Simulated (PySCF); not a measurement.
**C₅H₈F₂O₂: a tour of settings**

Aim: see how C₅H₈F₂O₂ (`CCOCO/C(F)=C/F`) answers to the choice of functional, basis, grid and SCF options.

The runs use PySCF 2.14.0, with density-fitted response routines of our own; the level of theory stands in each step. All values are computed, except where a source is named. Atoms count from 0, in the outputs and in this text.

## 1. The starting structure

17 atoms, charge 0, multiplicity 1; geometry from: GFN2-xTB.

Bonds of the start (Å): C0–C1 1.52, C1–O2 1.43, O2–C3 1.36, C3–O4 1.44, O4–C5 1.34, C5–F6 1.34, C5–C7 1.33, C7–F8 1.34, C0–H9 1.09, C0–H10 1.09, C0–H11 1.09, C1–H12 1.10, C1–H13 1.10, C3–H14 1.10, C3–H15 1.11, C7–H16 1.08.

## 2. NMR shieldings: BP86/pcSseg-1

Job settings and geometry (Å):

```
{"job": {"kind": "nmr", "xc": "BP86", "basis": "pcSseg-1", "pop": false}, "charge": 0, "multiplicity": 1}
C     -3.093419    -0.302838    -0.062617
C     -1.676772     0.214356    -0.237215
O     -0.826107    -0.896327    -0.518932
C      0.449938    -0.560980    -0.857853
O      1.117320    -0.000393     0.286945
C      2.425929     0.240366     0.177769
F      2.934297     0.127943    -1.062369
C      3.183239     0.588211     1.212572
F      4.490224     0.865161     1.068411
H     -3.421081    -0.803669    -0.969179
H     -3.763004     0.525071     0.152067
H     -3.127464    -1.014124     0.757070
H     -1.331682     0.716071     0.674707
H     -1.623997     0.929038    -1.071763
H      0.956698    -1.483138    -1.167980
H      0.485193     0.183210    -1.676293
H      2.813690     0.684072     2.217541
```

With the program's defaults for keys left out, this is: GIAO BP86/pcSseg-1 NMR shielding, non-relativistic, gas phase.

Launch:

```sh
> OMP_NUM_THREADS=1 python probes_run.py task.json out
```

This one command runs all jobs of the session in turn.

Standard output:

```text
coarse grid: 14736 points
cycle   1  E = -545.0775973992  dE =  1.199e+00  |g| = 9.994e-01  |ddm| = 3.623e+00
cycle   2  E = -544.6287914288  dE =  4.488e-01  |g| = 1.871e+00  |ddm| = 2.230e+00
cycle   3  E = -545.2421526013  dE = -6.134e-01  |g| = 2.168e-01  |ddm| = 1.664e+00
cycle   4  E = -545.2500169406  dE = -7.864e-03  |g| = 1.011e-01  |ddm| = 2.310e-01
cycle   5  E = -545.2515931406  dE = -1.576e-03  |g| = 4.507e-02  |ddm| = 1.050e-01
cycle   6  E = -545.2519920073  dE = -3.989e-04  |g| = 1.478e-02  |ddm| = 4.611e-02
cycle   7  E = -545.2520428811  dE = -5.087e-05  |g| = 4.171e-03  |ddm| = 1.441e-02
cycle   8  E = -545.2520466662  dE = -3.785e-06  |g| = 9.638e-04  |ddm| = 3.631e-03
final grid: 144640 points
cycle   9  E = -545.3731586963  dE = -6.442e-05  |g| = 1.236e-02  |ddm| = 2.983e-02
cycle  10  E = -545.3730848473  dE =  7.385e-05  |g| = 2.376e-02  |ddm| = 1.982e-02
cycle  11  E = -545.3731837818  dE = -9.893e-05  |g| = 2.589e-03  |ddm| = 1.461e-02
cycle  12  E = -545.3731853697  dE = -1.588e-06  |g| = 6.893e-04  |ddm| = 2.607e-03
cycle  13  E = -545.3731854427  dE = -7.304e-08  |g| = 3.680e-04  |ddm| = 8.575e-04
cycle  14  E = -545.3731854799  dE = -3.714e-08  |g| = 4.964e-05  |ddm| = 3.424e-04
cycle  15  E = -545.3731854802  dE = -3.454e-10  |g| = 2.182e-05  |ddm| = 4.224e-05
converged SCF energy = -545.3731854802

GIAO shielding tensors (ppm)
atom      isotropic    diamagn.    paramagn.     s11        s22        s33       span
  0 C      164.695     246.469     -81.774    149.556    163.082    181.448     31.892
  1 C      108.877     248.515    -139.638     69.797     96.674    160.162     90.365
  2 O      242.431     397.401    -154.970    207.160    247.868    272.265     65.105
  3 C       81.813     243.653    -161.840     55.874     82.064    107.501     51.626
  4 O      201.360     403.814    -202.455    155.677    184.733    263.670    107.993
  5 C       16.532     251.229    -234.697    -46.157     36.590     59.165    105.322
  6 F      278.677     474.257    -195.580    245.445    262.512    328.074     82.629
  7 C       55.061     251.774    -196.713     -0.954     81.837     84.299     85.253
  8 F      380.791     458.641     -77.851    301.872    384.239    456.261    154.390
  9 H       30.247      28.288       1.960     26.604     28.428     35.709      9.105
 10 H       30.624      27.433       3.191     26.843     27.953     37.078     10.235
 11 H       30.210      29.445       0.765     26.388     28.677     35.564      9.175
 12 H       27.261      33.408      -6.147     21.853     29.095     30.836      8.983
 13 H       28.253      31.908      -3.656     24.551     28.339     31.868      7.317
 14 H       25.830      29.637      -3.807     20.715     27.744     29.030      8.316
 15 H       25.989      31.442      -5.452     20.845     28.130     28.993      8.148
 16 H       25.064      31.222      -6.158     22.416     23.025     29.752      7.335
```

Run time: 30 s. Hardware: 1 thread of Arm Neoverse V2, shared host; peak memory 0.73 GiB.

Shifts follow as δ = σ(reference) − σ, with reference shieldings (ppm) from runs at the same level and on the same kind of geometry: ¹H TMS 31.71, ¹³C TMS 182.3, ¹⁹F CFCl3 137.8, ¹⁷O H2O 334.2. The references are single molecules in the gas phase, so shifts against H2O, NH3, PH3, H3PO4 or CFCl3 are not on the usual liquid scales and can be off by tens of ppm. Atoms listed in one row are averaged.

| atoms | environment | σ (ppm) | δ (ppm) |
| --- | --- | --- | --- |
| C5 | alkene carbon bearing oxygen bonded to F | 16.5 | 165.8 |
| C7 | β carbon of an enol-ether or enamine type C=C bonded to F | 55.1 | 127.3 |
| C3 | sp3 carbon bearing two oxygens | 81.8 | 100.5 |
| C1 | sp3 CH2 bonded to O | 108.9 | 73.4 |
| C0 | methyl carbon | 164.7 | 17.6 |
| H16 | hydrogen on a β carbon of an enol-ether or enamine type C=C bonded to F | 25.06 | 6.64 |
| H14, H15 | hydrogen on an sp3 carbon bearing two oxygens | 25.91 | 5.80 |
| H12, H13 | hydrogen on an sp3 CH2 bonded to O | 27.76 | 3.95 |
| H9, H10, H11 | hydrogen on a methyl carbon | 30.36 | 1.35 |
| O4 | ether oxygen | 201.4 | 132.9 |
| O2 | ether oxygen | 242.4 | 91.8 |
| F6 | vinylic fluorine | 278.7 | -140.9 |
| F8 | vinylic fluorine | 380.8 | -243.0 |

## 3. Nuclear shieldings: B3LYP/pcSseg-0

Settings changed since step 2:

```diff
@@ -1,2 +1,2 @@
-{"job": {"kind": "nmr", "xc": "BP86", "basis": "pcSseg-1", "pop": false}, "charge": 0, "multiplicity": 1}
+{"job": {"kind": "nmr", "xc": "B3LYP", "basis": "pcSseg-0", "pop": false, "scf": {"aux": "def2-qzvpp-jkfit", "conv": 1e-07}}, "charge": 0, "multiplicity": 1}
 C     -3.093419    -0.302838    -0.062617
```

Level: GIAO B3LYP/pcSseg-0 NMR shielding, non-relativistic, gas phase.

Standard output:

```text
final grid: 144640 points
cycle   1  E = -544.0110206432  dE =  1.331e+00  |g| = 8.926e-01  |ddm| = 4.059e+00
cycle   2  E = -543.8053705097  dE =  2.057e-01  |g| = 1.420e+00  |ddm| = 2.247e+00
cycle   3  E = -544.1607944338  dE = -3.554e-01  |g| = 8.408e-02  |ddm| = 1.352e+00
cycle   4  E = -544.1615611755  dE = -7.667e-04  |g| = 5.834e-02  |ddm| = 1.315e-01
cycle   5  E = -544.1621701823  dE = -6.090e-04  |g| = 1.487e-02  |ddm| = 6.441e-02
cycle   6  E = -544.1622201074  dE = -4.993e-05  |g| = 2.640e-03  |ddm| = 1.623e-02
cycle   7  E = -544.1622215718  dE = -1.464e-06  |g| = 9.002e-04  |ddm| = 3.201e-03
cycle   8  E = -544.1622217346  dE = -1.627e-07  |g| = 2.328e-04  |ddm| = 9.124e-04
cycle   9  E = -544.1622217469  dE = -1.238e-08  |g| = 4.107e-05  |ddm| = 2.344e-04
converged SCF energy = -544.1622217469

GIAO shielding tensors (ppm)
atom      isotropic    diamagn.    paramagn.     s11        s22        s33       span
  0 C      171.380     244.718     -73.338    154.225    170.870    189.043     34.818
  1 C      117.796     246.303    -128.507     77.539    104.412    171.438     93.899
  2 O      264.667     399.214    -134.547    229.092    272.821    292.089     62.997
  3 C       88.038     240.573    -152.535     61.170     88.132    114.812     53.641
  4 O      219.628     407.488    -187.859    189.223    197.483    272.178     82.955
  5 C       16.297     251.472    -235.175    -59.148     42.020     66.020    125.168
  6 F      296.785     470.341    -173.556    257.968    287.849    344.538     86.570
  7 C       53.361     256.586    -203.224     -4.028     74.111     90.001     94.029
  8 F      391.048     462.507     -71.460    293.235    384.804    495.104    201.869
  9 H       31.529      28.672       2.857     27.725     29.871     36.991      9.266
 10 H       32.184      28.490       3.694     28.114     29.628     38.810     10.696
 11 H       31.448      28.669       2.779     27.401     30.045     36.898      9.497
 12 H       28.873      31.538      -2.665     23.281     30.577     32.761      9.480
 13 H       29.985      31.709      -1.724     26.027     29.992     33.938      7.911
 14 H       27.249      29.265      -2.016     21.587     28.975     31.186      9.598
 15 H       27.773      30.011      -2.238     22.279     29.886     31.153      8.874
 16 H       26.711      30.532      -3.820     23.631     26.343     30.160      6.528
```

It took 7.7 s on 1 thread of Arm Neoverse V2, shared host; peak memory 0.59 GiB.

This run: δ C5 174.4, C7 137.4, C3 102.7, C1 72.9, H16 6.63, H14 5.83 ppm (means over like atoms).

## 4. Spin-spin couplings: B97-D/pcseg-1

Settings changed since step 3:

```diff
@@ -1,2 +1,2 @@
-{"job": {"kind": "nmr", "xc": "B3LYP", "basis": "pcSseg-0", "pop": false, "scf": {"aux": "def2-qzvpp-jkfit", "conv": 1e-07}}, "charge": 0, "multiplicity": 1}
+{"job": {"kind": "j", "xc": "B97-D", "basis": "pcseg-1", "scf": {"level_shift": 0.2, "guess": "vsap"}}, "charge": 0, "multiplicity": 1}
 C     -3.093419    -0.302838    -0.062617
```

With the program's defaults for keys left out, this is: B97-D/pcseg-1 indirect spin-spin coupling, non-relativistic, gas phase.

Standard output:

```text
final grid: 144640 points
cycle   1  E = -543.6098512120  dE = -7.621e-02  |g| = 2.449e+00  |ddm| = 4.633e+00
cycle   2  E = -538.1864479408  dE =  5.423e+00  |g| = 5.200e+00  |ddm| = 6.050e+00
cycle   3  E = -544.5455278651  dE = -6.359e+00  |g| = 1.418e+00  |ddm| = 4.533e+00
cycle   4  E = -544.9476632577  dE = -4.021e-01  |g| = 3.025e-01  |ddm| = 1.093e+00
cycle   5  E = -544.9640796510  dE = -1.642e-02  |g| = 1.400e-01  |ddm| = 3.707e-01
cycle   6  E = -544.9678949275  dE = -3.815e-03  |g| = 4.196e-02  |ddm| = 1.171e-01
cycle   7  E = -544.9682799683  dE = -3.850e-04  |g| = 1.750e-02  |ddm| = 5.331e-02
cycle   8  E = -544.9683465450  dE = -6.658e-05  |g| = 4.934e-03  |ddm| = 1.975e-02
cycle   9  E = -544.9683511470  dE = -4.602e-06  |g| = 2.229e-03  |ddm| = 6.023e-03
cycle  10  E = -544.9683522102  dE = -1.063e-06  |g| = 5.171e-04  |ddm| = 2.095e-03
cycle  11  E = -544.9683522721  dE = -6.186e-08  |g| = 2.849e-04  |ddm| = 8.828e-04
cycle  12  E = -544.9683522890  dE = -1.695e-08  |g| = 6.222e-05  |ddm| = 2.762e-04
cycle  13  E = -544.9683522903  dE = -1.271e-09  |g| = 2.723e-05  |ddm| = 1.028e-04
cycle  14  E = -544.9683522905  dE = -2.353e-10  |g| = 8.163e-06  |ddm| = 4.675e-05
level shift removed, Fock matrix diagonalised once more
converged SCF energy = -544.9683522905

Indirect spin-spin couplings (Hz)
  i      j    bonds     total        FC       PSO       DSO        SD
  0 C    9 H    1    131.256   129.814     0.780     0.662         -
  0 C   10 H    1    129.405   127.882     0.893     0.630         -
  0 C   11 H    1    131.942   130.514     0.766     0.662         -
  0 C   12 H    2     -0.951    -0.874     0.096    -0.173         -
  0 C   13 H    2     -1.410    -1.327     0.098    -0.180         -
  0 C   14 H    4     -0.279    -0.198     0.228    -0.309         -
  0 C   15 H    4     -0.261    -0.207     0.174    -0.227         -
  1 C    9 H    2     -4.336    -4.228     0.008    -0.117         -
  1 C   10 H    2      2.705     2.647     0.171    -0.112         -
  1 C   11 H    2     -4.299    -4.213     0.024    -0.110         -
  1 C   12 H    1    146.897   146.047    -0.187     1.037         -
  1 C   13 H    1    140.133   139.217    -0.117     1.033         -
  1 C   14 H    3      8.955     9.200     0.313    -0.558         -
  1 C   15 H    3      4.391     4.332    -0.056     0.115         -
  2 O    6 F    4      0.351     0.184     0.082     0.118    -0.033
  2 O    8 F    5     -0.386    -0.114    -0.197     0.112    -0.188
  2 O    9 H    3     -1.498    -1.384    -0.049    -0.064         -
  2 O   10 H    3    -12.330   -12.440    -0.118     0.228         -
  2 O   11 H    3     -1.774    -1.614    -0.090    -0.070         -
  2 O   12 H    2     -1.988    -1.557    -0.478     0.047         -
  2 O   13 H    2     -1.538    -1.061    -0.539     0.061         -
  2 O   14 H    2    -12.709   -12.805     0.083     0.014         -
  2 O   15 H    2     -1.139    -1.267     0.044     0.084         -
  3 C    6 F    3     20.964    20.930    -0.582     0.271     0.344
  3 C    8 F    4     -0.298    -0.160     0.108    -0.242    -0.004
  3 C    9 H    4     -0.342    -0.253     0.142    -0.231         -
  3 C   10 H    4      1.154     1.266     0.217    -0.329         -
  3 C   11 H    4     -0.330    -0.241     0.196    -0.285         -
  3 C   12 H    3      1.299     1.416    -0.114    -0.002         -
  3 C   13 H    3      2.119     2.161    -0.190     0.148         -
  3 C   14 H    1    162.635   161.906    -0.546     1.275         -
  3 C   15 H    1    167.617   166.863    -0.560     1.313         -
  4 O    6 F    2      9.406     0.911     9.998     0.041    -1.545
  4 O    8 F    3      4.595    -2.436    10.166     0.180    -3.315
  4 O    9 H    5     -0.377    -0.397    -0.089     0.109         -
  4 O   12 H    4     -0.511    -0.369     0.135    -0.277         -
  4 O   13 H    4     -0.647    -0.584    -0.049    -0.015         -
  4 O   14 H    2     -2.261    -2.041    -0.230     0.010         -
  4 O   15 H    2     -5.100    -4.879    -0.201    -0.019         -
  4 O   16 H    3      0.260     0.360    -0.033    -0.067         -
  5 C    6 F    1   -270.397  -267.108    -6.722     1.255     2.178
  5 C    8 F    2     31.294    31.374   -12.982    -0.011    12.913
  5 C   14 H    3      0.092     0.165    -0.211     0.138         -
  5 C   15 H    3     -0.325    -0.221    -0.174     0.071         -
  5 C   16 H    2     17.080    18.104    -0.858    -0.166         -
  6 F    7 C    2     19.506    28.732   -18.248    -0.100     9.122
  6 F    8 F    3     36.463     7.503    -4.672     0.030    33.602
  6 F   11 H    7     -0.161     0.001     0.446    -0.616     0.008
  6 F   14 H    4      3.042     2.615    -0.434     1.078    -0.217
  6 F   15 H    4      2.004     1.838    -0.861     1.214    -0.188
  6 F   16 H    3      7.757    14.168    -4.295    -2.252     0.136
  7 C    8 F    1   -222.155  -242.091    14.740     0.900     4.295
  7 C   14 H    4      0.522     0.599     0.147    -0.223         -
  7 C   15 H    4      0.782     0.870     0.191    -0.278         -
  7 C   16 H    1    192.452   191.918    -0.655     1.190         -
  8 F    9 H    8     -0.166    -0.002     0.361    -0.524    -0.002
  8 F   11 H    8     -0.168    -0.003     0.259    -0.418    -0.007
  8 F   14 H    5      0.340     0.681     0.538    -0.775    -0.104
  8 F   15 H    5      0.629     1.099     0.561    -0.856    -0.175
  8 F   16 H    2     54.596    46.532    11.008    -1.587    -1.358
  9 H   10 H    2     -8.528    -7.922     2.153    -2.759         -
  9 H   11 H    2     -7.978    -7.445     2.055    -2.587         -
  9 H   12 H    3      9.582    10.554     1.818    -2.790         -
  9 H   13 H    3      3.085     3.179     0.286    -0.380         -
  9 H   14 H    5     -0.177     0.060     0.485    -0.722         -
  9 H   16 H    8     -0.165    -0.002     0.340    -0.504         -
 10 H   11 H    2     -8.720    -8.116     2.155    -2.759         -
 10 H   12 H    3      1.120     1.189     0.305    -0.373         -
 10 H   13 H    3      1.114     1.209     0.310    -0.406         -
 10 H   14 H    5     -0.302     0.127     0.942    -1.370         -
 10 H   15 H    5     -0.415    -0.148     0.591    -0.858         -
 11 H   12 H    3      3.023     3.092     0.265    -0.333         -
 11 H   13 H    3      9.436    10.424     1.819    -2.807         -
 11 H   14 H    5     -0.298    -0.012     0.604    -0.890         -
 11 H   15 H    5     -0.366     0.046     0.878    -1.290         -
 12 H   13 H    2     -5.366    -5.022     1.430    -1.773         -
 12 H   14 H    4     -1.353    -0.680     1.284    -1.957         -
 12 H   16 H    7      0.152    -0.017    -0.392     0.561         -
 13 H   14 H    4     -1.104    -0.551     1.061    -1.614         -
 13 H   15 H    4      1.239     0.485    -1.494     2.248         -
 14 H   15 H    2     -3.086    -2.874     1.245    -1.457         -
 14 H   16 H    5     -0.687    -0.311     0.683    -1.060         -
 15 H   16 H    5     -0.647    -0.219     0.803    -1.232         -
```

It took 32 s on 1 thread of Arm Neoverse V2, shared host; peak memory 0.6 GiB.

This basis has no tight s functions, so the Fermi-contact terms are rough.

Couplings of 1 Hz or more over one to four bonds, nine at most for each number, with means over like pairs (isotopes 13C, 19F, 1H, 17O):

| pair | bonds | J (Hz) | Fermi contact (Hz) | dihedral (°) |
| --- | --- | --- | --- | --- |
| C5–F6 | 1 | -270.4 | -267.1 | – |
| C7–F8 | 1 | -222.2 | -242.1 | – |
| C7–H16 | 1 | 192.5 | 191.9 | – |
| C3–H14 | 1 | 165.1 | 164.4 | – |
| C1–H12 | 1 | 143.5 | 142.6 | – |
| C0–H9 | 1 | 130.9 | 129.4 | – |
| F8–H16 | 2 | 54.6 | 46.5 | – |
| C5–F8 | 2 | 31.3 | 31.4 | – |
| F6–C7 | 2 | 19.5 | 28.7 | – |
| C5–H16 | 2 | 17.1 | 18.1 | – |
| O4–F6 | 2 | 9.4 | 0.9 | – |
| H9–H10 | 2 | -8.4 | -7.8 | – |
| O2–H14 | 2 | -6.9 | -7.0 | – |
| H12–H13 | 2 | -5.4 | -5.0 | – |
| O4–H14 | 2 | -3.7 | -3.5 | – |
| F6–F8 | 3 | 36.5 | 7.5 | 1 |
| C3–F6 | 3 | 21.0 | 20.9 | 10 |
| F6–H16 | 3 | 7.8 | 14.2 | -180 |
| C1–H14 | 3 | 6.7 | 6.8 | – |
| O2–H9 | 3 | -5.2 | -5.1 | – |
| O4–F8 | 3 | 4.6 | -2.4 | -178 |
| H9–H12 | 3 | 4.6 | 4.9 | – |
| C3–H12 | 3 | 1.7 | 1.8 | – |
| F6–H14 | 4 | 2.5 | 2.2 | – |

Means hide unlike values in this fixed geometry: O2–H14 from -12.7 to -1.1 Hz; C1–H14 from 4.4 to 9.0 Hz; O2–H9 from -12.3 to -1.5 Hz. They hold only if the pairs exchange fast.

The spin-dipole term was solved for some atoms only; pairs without it lack that part.

The response was solved for the nuclei of F, H alone, so couplings that need other nuclei can be missing.

Quadrupole couplings from the field gradients of the same density:

| atom | isotope | eQq/h (MHz) | η |
| --- | --- | --- | --- |
| O2 | 17O | -10.9 | 0.94 |
| O4 | 17O | -10.9 | 0.84 |

Joined with the shifts from before (BP86/pcSseg-1, unscaled), the couplings predict the line list below for 400 MHz.

¹H NMR δ 6.64 (dd, J = 54.6, 7.8 Hz, 1H), 5.80 (d, J = 2.5 Hz, 2H), 3.95 (q, J = 4.6 Hz, 2H), 1.35 (t, J = 4.6 Hz, 3H). The letters are first-order; like nuclei with unlike couplings give more lines.

(Continued in part 2 of 2.)
